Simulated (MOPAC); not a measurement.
# PM6-DH2X run of GeH2BrCl (SMILES [Cl][GeH2][Br]), part 2 of 2

MOPAC 23.2.5. The steps go on from the part before.

### 3 The doublet cation: a geometry optimisation at PM6-DH2X

The input, calc.mop:

```
CYCLES=300 UHF GNORM=0.05 DISP CHARGE=1 PM6-DH2X AUX(PRECISION=9) THREADS=1
BrClGeH2

Cl    -1.755445 1     0.423134 1     0.988418 1
Ge     0.017239 1     0.028198 1    -0.204999 1
Br     1.644864 1    -0.908665 1     1.137563 1
H     -0.415003 1    -1.002887 1    -1.219453 1
H      0.496091 1     1.386715 1    -0.657078 1
```

Run with:

```sh
$ mopac calc.mop
```

calc.out:

```text
MOPAC v23.2.5
PM6-DH2X CALCULATION RESULTS

 *  PM6-DH2X   - CORRECT DISPERSION, HALOGEN AND HYDROGEN BOND TERMS USING PM6-DH2X
 *  UHF        - UNRESTRICTED HARTREE-FOCK CALCULATION
 *
 *
 *
 *                 CHARGE ON SYSTEM = +1
 *
 *
 *
 *  THREADS=1  - MULTI-THREADING NOT USED
 *  CYCLES=    - DO A MAXIMUM OF 300 STEPS
 *  GNORM      - EXIT WHEN GRADIENT NORM DROPS BELOW 0.050
 *  AUX        - OUTPUT AUXILIARY INFORMATION
 *  DISP       - PRINT DISPERSION AND HYDROGEN BOND ENERGIES
CYCLES=300 UHF GNORM=0.05 DISP CHARGE=1 PM6-DH2X AUX(PRECISION=9) THREADS=1
 BrClGeH2

   ATOM   CHEMICAL          X               Y               Z
  NUMBER   SYMBOL      (ANGSTROMS)     (ANGSTROMS)     (ANGSTROMS)

     1      Cl         -1.75544500  *   0.42313400  *   0.98841800  *
     2      Ge          0.01723900  *   0.02819800  *  -0.20499900  *
     3      Br          1.64486400  *  -0.90866500  *   1.13756300  *
     4       H         -0.41500300  *  -1.00288700  *  -1.21945300  *
     5       H          0.49609100  *   1.38671500  *  -0.65707800  *

          CARTESIAN COORDINATES

    NO.       ATOM           X           Y           Z

     1        Cl         -1.7554      0.4231      0.9884
     2        Ge          0.0172      0.0282     -0.2050
     3        Br          1.6449     -0.9087      1.1376
     4         H         -0.4150     -1.0029     -1.2195
     5         H          0.4961      1.3867     -0.6571

           Empirical Formula: H2 Cl Ge Br  =     5 atoms

      MOLECULAR POINT GROUP   :   Cs

          UHF CALCULATION, NO. OF ALPHA ELECTRONS =   10
                           NO. OF BETA  ELECTRONS =    9

          Geometry optimization using EF

          *********************************************
          *                                           *
          *                 WARNING                   *
          *                                           *
          *********************************************

          Dispersion parameters missing for Germanium

          *********************************************
          *                                           *
          *              END OF WARNING               *
          *                                           *
          *********************************************

          DIAGONAL MATRIX USED AS START HESSIAN

 CYCLE:     1 TIME:   0.008 TIME LEFT:  2.00D  GRAD.:    49.661 HEAT:  202.9074
 CYCLE:     2 TIME:   0.000 TIME LEFT:  2.00D  GRAD.:    34.365 HEAT:  200.3669
 CYCLE:     3 TIME:   0.008 TIME LEFT:  2.00D  GRAD.:    15.556 HEAT:  196.9731
 CYCLE:     4 TIME:   0.000 TIME LEFT:  2.00D  GRAD.:     8.761 HEAT:  196.3139
 CYCLE:     5 TIME:   0.008 TIME LEFT:  2.00D  GRAD.:     7.994 HEAT:  196.2441
 CYCLE:     6 TIME:   0.000 TIME LEFT:  2.00D  GRAD.:     6.548 HEAT:  196.1628
 CYCLE:     7 TIME:   0.000 TIME LEFT:  2.00D  GRAD.:     5.840 HEAT:  196.0471
 CYCLE:     8 TIME:   0.008 TIME LEFT:  2.00D  GRAD.:     4.279 HEAT:  195.9062
 CYCLE:     9 TIME:   0.000 TIME LEFT:  2.00D  GRAD.:     3.021 HEAT:  195.8664
 CYCLE:    10 TIME:   0.000 TIME LEFT:  2.00D  GRAD.:     2.376 HEAT:  195.8325
 CYCLE:    11 TIME:   0.008 TIME LEFT:  2.00D  GRAD.:     1.798 HEAT:  195.8101
 CYCLE:    12 TIME:   0.000 TIME LEFT:  2.00D  GRAD.:     0.981 HEAT:  195.7959
 CYCLE:    13 TIME:   0.000 TIME LEFT:  2.00D  GRAD.:     0.600 HEAT:  195.7947
 CYCLE:    14 TIME:   0.008 TIME LEFT:  2.00D  GRAD.:     0.562 HEAT:  195.7942
 CYCLE:    15 TIME:   0.000 TIME LEFT:  2.00D  GRAD.:     0.577 HEAT:  195.7936
 CYCLE:    16 TIME:   0.000 TIME LEFT:  2.00D  GRAD.:     0.563 HEAT:  195.7923
 CYCLE:    17 TIME:   0.008 TIME LEFT:  2.00D  GRAD.:     0.317 HEAT:  195.7920
 CYCLE:    18 TIME:   0.000 TIME LEFT:  2.00D  GRAD.:     0.222 HEAT:  195.7918
 CYCLE:    19 TIME:   0.008 TIME LEFT:  2.00D  GRAD.:     0.108 HEAT:  195.7918
 CYCLE:    20 TIME:   0.000 TIME LEFT:  2.00D  GRAD.:     0.093 HEAT:  195.7918
 CYCLE:    21 TIME:   0.000 TIME LEFT:  2.00D  GRAD.:     0.078 HEAT:  195.7917
 CYCLE:    22 TIME:   0.008 TIME LEFT:  2.00D  GRAD.:     0.048 HEAT:  195.7917

     GRADIENT =  0.04840 IS LESS THAN CUTOFF =  0.05000

 -------------------------------------------------------------------------------
 CYCLES=300 UHF GNORM=0.05 DISP CHARGE=1 PM6-DH2X AUX(PRECISION=9) THREADS=1
 BrClGeH2

     GEOMETRY OPTIMISED USING EIGENVECTOR FOLLOWING (EF).
     SCF FIELD WAS ACHIEVED

                              PM6-DH2X CALCULATION

          FINAL HEAT OF FORMATION =        195.79169 KCAL/MOL =     819.19243 KJ/MOL

          TOTAL ENERGY            =     -13406.12425 KCAL/MOL = ELECTRONIC ENERGY + CORE-CORE REPULSION
          ENERGY OF ATOMS         =      13602.33978 KCAL/MOL
                              SUM =        196.21553 KCAL/MOL
          DISPERSION ENERGY       =         -0.42384 KCAL/MOL
                              SUM =        195.79169 KCAL/MOL = FINAL HEAT OF FORMATION

          TOTAL ENERGY            =       -581.34457 EV
          ELECTRONIC ENERGY       =      -1219.87775 EV
          CORE-CORE REPULSION     =        638.53318 EV
          COSMO AREA              =        125.83 SQUARE ANGSTROMS
          COSMO VOLUME            =        116.60 CUBIC ANGSTROMS

          GRADIENT NORM           =          0.04840          =       0.02164 PER ATOM
          IONIZATION POTENTIAL    =         15.893862 EV
          ALPHA SOMO LUMO (EV)    =        -15.894 -7.126
          BETA  SOMO LUMO (EV)    =        -15.909 -8.712
          NO. OF ALPHA ELECTRONS  =         10
          NO. OF BETA  ELECTRONS  =          9
          MOLECULAR WEIGHT        =        189.9628         POINT GROUP:  Cs

          MOLECULAR DIMENSIONS (Angstroms)

            Atom       Atom       Distance
           Br     3   Cl     1     3.79463
            H     5    H     4     2.70999
            H     4   Cl     1     2.04073

          SCF CALCULATIONS        =         23

          WALL-CLOCK TIME         =      0.078 SECONDS
          COMPUTATION TIME        =      0.052 SECONDS

   ATOM   CHEMICAL          X               Y               Z
  NUMBER   SYMBOL      (ANGSTROMS)     (ANGSTROMS)     (ANGSTROMS)

     1      Cl         -1.73829729  *   0.41632623  *   0.99030775  *
     2      Ge         -0.16602765  *   0.13014216  *  -0.33918995  *
     3      Br          1.77782570  *  -0.98664438  *   1.25056053  *
     4       H         -0.29446621  *  -1.11069335  *  -1.16757607  *
     5       H          0.64528497  *   1.36405913  *  -0.58745624  *

                             CARTESIAN COORDINATES

   1   Cl       -1.738297292     0.416326227     0.990307750
   2   Ge       -0.166027648     0.130142159    -0.339189953
   3   Br        1.777825699    -0.986644382     1.250560533
   4    H       -0.294466206    -1.110693345    -1.167576069
   5    H        0.645284973     1.364059134    -0.587456239

           Empirical Formula: H2 Cl Ge Br  =     5 atoms

      MOLECULAR POINT GROUP   :   Cs

          ALPHA EIGENVALUES
 -32.51761 -31.02155 -24.71394 -19.19796 -18.65782 -18.14247 -18.03258 -16.98782
 -16.24397 -15.89386  -7.12566  -5.71907  -3.23562  -2.57176  82.43670  82.55873
  82.67692  83.45603  83.45958 103.06217 103.26781 103.71652 104.85351 104.93968

           BETA EIGENVALUES
 -31.05797 -27.51864 -24.65024 -18.74806 -18.57791 -17.68823 -16.45999 -16.06676
 -15.90885  -8.71212  -7.04456  -5.72873  -3.20031  -2.54841  82.43150  82.54995
  82.67621  83.44868  83.45208 105.30124 105.34388 106.34934 106.73211 107.02923

              NET ATOMIC CHARGES AND DIPOLE CONTRIBUTIONS

  ATOM NO.   TYPE          CHARGE      No. of ELECS.   s-Pop       p-Pop       d-Pop
    1         Cl          -0.107619        7.1076     1.99745     5.10628     0.00389
    2         Ge           0.711632        3.2884     1.24464     2.04373
    3         Br           0.229885        6.7701     1.99237     4.77472     0.00303
    4          H           0.083002        0.9170     0.91700
    5          H           0.083100        0.9169     0.91690
 DIPOLE           X         Y         Z       TOTAL
 POINT-CHG.     0.696     0.617    -3.737     3.851
 HYBRID        -0.213    -0.096     0.749     0.784
 SUM            0.484     0.521    -2.988     3.072

          ATOMIC ORBITAL ELECTRON POPULATIONS

     Atom    s        px        py        pz      x^2-y^2     xz        z^2       yz        xy
    1 Cl   1.99745   1.52256   1.95060   1.63312   0.00081   0.00200   0.00034   0.00030   0.00043
    2 Ge   1.24464   0.60244   0.85534   0.58594
    3 Br   1.99237   1.75506   1.13902   1.88064   0.00055   0.00098   0.00032   0.00049   0.00068
    4  H   0.91700
    5  H   0.91690

                    (SZ)    =    0.500000
                    (S**2)  =    0.753136

          ATOMIC ORBITAL SPIN POPULATIONS

    Atom   Total    s     px     py     pz   x^2-y^2  xz     z^2    yz     xy
         Atomic
    1 Cl -0.0082 -0.000 -0.004 -0.001 -0.003 -0.000 -0.000 -0.000  0.000 -0.000
    2 Ge -0.0245 -0.001 -0.007 -0.005 -0.012
    3 Br  1.0171  0.002  0.135  0.826  0.054 -0.000  0.000 -0.000 -0.000 -0.000
    4  H  0.0078  0.008
    5  H  0.0078  0.008

 *                    *
 * JOB ENDED NORMALLY *
 *                    *

 TOTAL JOB TIME:             0.08 SECONDS

 == MOPAC DONE ==
```

It took 0.1 s on 1 thread of AMD EPYC 9R45 (Zen 5), shared host.

The path in brief:

```tsv
step	energy from the first frame kept (eV)	largest force (eV/Å)
0	0.0000	1.8306
1	-0.1102	1.2790
2	-0.2573	0.4960
3	-0.2859	0.2730
4	-0.2889	0.2163
5	-0.2925	0.1856
6	-0.2975	0.1797
7	-0.3036	0.0938
8	-0.3053	0.0832
9	-0.3068	0.0591
10	-0.3078	0.0428
11	-0.3084	0.0285
12	-0.3084	0.0164
13	-0.3085	0.0147
14	-0.3085	0.0135
15	-0.3085	0.0155
16	-0.3086	0.0092
17	-0.3086	0.0075
18	-0.3086	0.0026
19	-0.3086	0.0025
20	-0.3086	0.0020
21	-0.3086	0.0014
```

After the run. Bond lengths: Cl1–Ge2 2.079 Å, Ge2–Br3 2.748 Å, Ge2–H4 1.497 Å, Ge2–H5 1.497 Å. Angles: Cl1–Ge2–Br3 102.8°, Cl1–Ge2–H4 113.8°, Cl1–Ge2–H5 113.7°, Br3–Ge2–H4 92.5°, Br3–Ge2–H5 92.7°, H4–Ge2–H5 129.6°.

### 4 Summary of results

The summary covers parts 1 to 2.

At PM6-DH2X:

```
                                                               quantity           value
                               run 1, PM6-DH2X: total energy at the end    -21.73230 Eh
                                         run 1, PM6-DH2X: dipole moment          2.95 D
                                           run 1, PM6-DH2X: HOMO energy       -10.74 eV
                                           run 1, PM6-DH2X: LUMO energy        -1.52 eV
                                         run 1, PM6-DH2X: HOMO–LUMO gap         9.21 eV
                                     run 1, PM6-DH2X: dispersion energy    -1.48 kJ/mol
                                     run 1, PM6-DH2X: heat of formation  -35.2 kcal/mol
                                doublet cation: total energy at the end    -21.36402 Eh
                             doublet cation: HOMO energy (over α and β)       -15.89 eV
                             doublet cation: LUMO energy (over α and β)        -8.71 eV
                                      doublet cation: dispersion energy    -1.77 kJ/mol
                                      doublet cation: heat of formation  195.8 kcal/mol
                                                   doublet cation: ⟨S²⟩           0.753
adiabatic ionisation energy (to the doublet cation, no zero-point term)       10.018 eV
```

What this shows: The adiabatic ionisation energy (to the doublet cation, no zero-point term) is 10.02 eV (967 kJ/mol). The optimisation (run 1, PM6-DH2X) took 17 steps and changed the energy by -0.018 eV. The optimisation (doublet cation) took 21 steps and changed the energy by -0.309 eV.
